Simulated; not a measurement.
# SnO (SMILES [O]=[Sn]) at 6 levels

Aim: a comparison of 6 runs (PBE0/STO-3G, UPBE/STO-3G, r2SCAN0/STO-3G, UMP2/STO-3G, CCSD/STO-3G, CCSD(T)/STO-3G) of SnO. 

Program for the calculation: unnamed code.

53 further runs of the same task are left out: 19 that didn't finish, 34 set aside as unsound or not needed.

**1. The structure to begin with**

SnO has 2 atoms, charge 0, and is taken as a singlet. As SMILES, `[O]=[Sn]`. The Sn2–O1 distance was set to 2.272 Å, away from the relaxed value.

Bond lengths: O1–Sn2 2.272 Å.

**2. A single-point energy at PBE0/STO-3G (run 1)**

molecule.yaml reads:

```yaml
crystal:
  periodic: [false, false, false]
  atoms:
    - {symbol: O, position_ang: [-0.000000, 0.000000, -0.461540]}
    - {symbol: Sn, position_ang: [0.000000, -0.000000, 1.810660]}
basis:
  gaussian:
    orbitals: STO-3G
hamiltonian:
  xc: pbe0
accuracy: high
```

Run with:

```
dft run molecule.yaml --threads 1 --pin off --max-ram 3480MiB --events-out events.jsonl --progress --plain --runs-dir runs
```

Standard output:

```text
Warning: RAYON_NUM_THREADS=1 ignored (pool sized by the plan → 1); use --threads N
Functional definition: PBE0
  name "PBE0"
  parameter a = 0.25
  parameter kappa = 0.804
  parameter beta = 0.06672455060314922
  exchange = (1 - a)*pbe_x(kappa = kappa, mu = beta*pi^2/3) + a*exact_x
  correlation = pbe_c(beta = beta)
557 factors; integrals over basis functions are off by at most 5.0e-9 eV
mean field evaluation 1: about -164315.7000 eV, gradient 4.5e1 eV
mean field evaluation 2: about -164174.9965 eV, gradient 8.5e1 eV
mean field evaluation 4: about -164301.8385 eV, gradient 4.6e1 eV
mean field evaluation 8: about -164329.6083 eV, gradient 1.6e-1 eV
mean field -164329.60847331 eV, -6039.0017247850 hartree, gradient 2.4e-8 eV, S^2 0.000000; 0 other end points of the search recorded, 0 dependent functions left out
reference -164329.60847443 eV, -6039.0017248259 hartree; 29, 29 occupied and 3, 3 virtual orbitals, 557 factors
Total energy: -164329.60847443 eV, -6039.0017248259 hartree
```

Run time: 1.2 s. Hardware: 1 thread of Arm Neoverse V2, shared host; peak memory 0.099 GiB.

**3. A single-point energy at UPBE/STO-3G (run 2)**

in.yaml reads:

```yaml
crystal:
  periodic: [false, false, false]
  atoms:
    - symbol: O
      position_ang: [-0.000000, 0.000000, -0.461540]
    - symbol: Sn
      position_ang: [0.000000, -0.000000, 1.810660]
basis:
  gaussian: {orbitals: STO-3G}
hamiltonian: {xc: pbe}
accuracy: high
magnetization: {spin_polarized: true, initial_magnetization: 0}
```

Run with:

```
dft run in.yaml --threads 1 --pin off --max-ram 3480MiB --events-out events.jsonl --progress --plain --runs-dir runs
```

Standard output:

```text
Warning: RAYON_NUM_THREADS=1 ignored (pool sized by the plan → 1); use --threads N
Functional definition: PBE
  name "PBE"
[... 2 set-up lines as earlier in the session ...]
  exchange = pbe_x(kappa = kappa, mu = beta*pi^2/3)
[... 1 set-up line as earlier in the session ...]
557 factors; integrals over basis functions are off by at most 5.0e-9 eV
mean field evaluation 1: about -164308.5137 eV, gradient 3.3e1 eV
mean field evaluation 2: about -164159.6457 eV, gradient 5.1e1 eV
mean field evaluation 4: about -164283.8937 eV, gradient 3.0e1 eV
mean field evaluation 8: about -164321.5182 eV, gradient 3.2e-2 eV
mean field evaluation 16: about -164321.4976 eV, gradient 1.4e0 eV
mean field evaluation 32: about -164319.7230 eV, gradient 1.3e0 eV
mean field -164321.52504950 eV, -6038.7046644391 hartree, gradient 1.7e-8 eV, S^2 0.391694; 4 other end points of the search recorded, 0 dependent functions left out
reference -164321.52505104 eV, -6038.7046644957 hartree; 29, 29 occupied and 3, 3 virtual orbitals, 557 factors
Total energy: -164321.52505104 eV, -6038.7046644957 hartree
```

Run time: 3.3 s. Hardware: 1 thread of Arm Neoverse V2, shared host; peak memory 0.12 GiB.

**4. The energy at r2SCAN0/STO-3G (run 3)**

input.yaml reads:

```yaml
crystal:
  periodic: [false, false, false]
  atoms:
    - {symbol: O, position_ang: [-0.000000, 0.000000, -0.461540]}
    - {symbol: Sn, position_ang: [0.000000, -0.000000, 1.810660]}
basis:
  gaussian: {orbitals: STO-3G}
magnetization: {spin_polarized: false}
hamiltonian: {xc: {name: r2SCAN0}}
accuracy: high
```

Run with:

```
dft run input.yaml --threads 1 --pin off --max-ram 3480MiB --events-out events.jsonl --progress --plain --runs-dir runs
```

Standard output:

```text
Warning: RAYON_NUM_THREADS=1 ignored (pool sized by the plan → 1); use --threads N
Functional definition: r2SCAN0
  name "r2SCAN0"
[... 1 set-up line as earlier in the session ...]
  parameter k0 = 0.174
  parameter k1 = 0.065
  parameter a1 = 4.9479
  exchange = (1 - a)*r2scan_x(k0 = k0, k1 = k1, a1 = a1) + a*exact_x
  correlation = r2scan_c
557 factors; integrals over basis functions are off by at most 5.0e-9 eV
mean field evaluation 1: about -164331.8642 eV, gradient 4.5e1 eV
mean field evaluation 2: about -164192.4917 eV, gradient 8.7e1 eV
mean field evaluation 4: about -164320.6472 eV, gradient 4.6e1 eV
mean field evaluation 8: about -164345.8250 eV, gradient 1.6e-1 eV
mean field -164345.82513888 eV, -6039.5976762524 hartree, gradient 1.2e-8 eV, S^2 0.000000; 0 other end points of the search recorded, 0 dependent functions left out
reference -164345.82513910 eV, -6039.5976762607 hartree; 29, 29 occupied and 3, 3 virtual orbitals, 557 factors
Total energy: -164345.82513910 eV, -6039.5976762607 hartree
```

Wall time 3 s (1 thread of Arm Neoverse V2, shared host); peak memory 0.13 GiB.

Runs 4 to 5 aren't shown in full; the table further down has their settings and results.

**5. A single-point energy at CCSD(T)/STO-3G (run 6)**

input.yaml, as its differences from that of step 4:

```diff
@@ -7,4 +7,5 @@
   gaussian: {orbitals: STO-3G}
-magnetization: {spin_polarized: false}
-hamiltonian: {xc: {name: r2SCAN0}}
+magnetization: {spin_polarized: false, initial_magnetization: 0}
+correlation: {method: ccsd_t, frozen_orbitals: {O: 1, Sn: 18}}
 accuracy: high
+scf: {omitted_lower_state_checks: [cluster_reference, increment]}
```

Run with:

```
dft run input.yaml --threads 1 --pin off --max-ram 3480MiB --events-out events.jsonl --progress --plain --runs-dir runs
```

Standard output:

```text
Warning: RAYON_NUM_THREADS=1 ignored (pool sized by the plan → 1); use --threads N
[... 16 lines left out ...]
19 core orbitals not correlated: weight in the atoms' cores, before any rotation towards them, 1.000 or more for the frozen orbitals, at most 0.000 for the correlated occupied ones
[... 29 lines left out ...]
Total energy: -164279.93501339 eV, -6037.1762588027 hartree
Checks for a lower state left out: cluster_reference, increment
```

Wall time 1 s (1 thread of Arm Neoverse V2, shared host).

**6. The series**

```csv
run,level,frozen core orbitals,energy (Eh),wall time
1,PBE0/STO-3G,–,-6039.001725,1.2 s
2,UPBE/STO-3G,–,-6038.704664,3.3 s
3,r2SCAN0/STO-3G,–,-6039.597676,3 s
4,UMP2/STO-3G,19,-6037.073554,3.6 s
5,CCSD/STO-3G,19,-6037.092294,1 s
6,CCSD(T)/STO-3G,19,-6037.176259,1 s
```

**7. Results**

| quantity | value |
| --- | --- |
| run 6: total energy | -6037.17626 Eh |
| run 6: correlation energy (19 core orbitals frozen) | -258.0 mEh |
| run 6: (T) correction | -83.96 mEh |
| run 6: T1 diagnostic | 0.141 |

What this shows: Totals of different functionals can't be ranked against each other. In runs 5, 6 the T1 diagnostic is large, so a single reference may not serve. In runs 5, 6 the log says that unrestricted orbitals would lower the reference, so the values rest on an unstable closed-shell determinant (other closed-shell runs at this shape may share the fault). In runs 1, 2, 3, 4, 5, 6 the basis is minimal, so the values are rough. In runs 1, 2, 3, 4, 5, 6 relativity is left out where basis or elements ask for it. Spin contamination of the reference: run 4 ⟨S²⟩ = 1.24, run 2 ⟨S²⟩ = 0.39. Where it is this large, the reference is a mixture of spin states, and values that rest on it are in doubt. All runs together took 13 s, the longest 3.6 s.
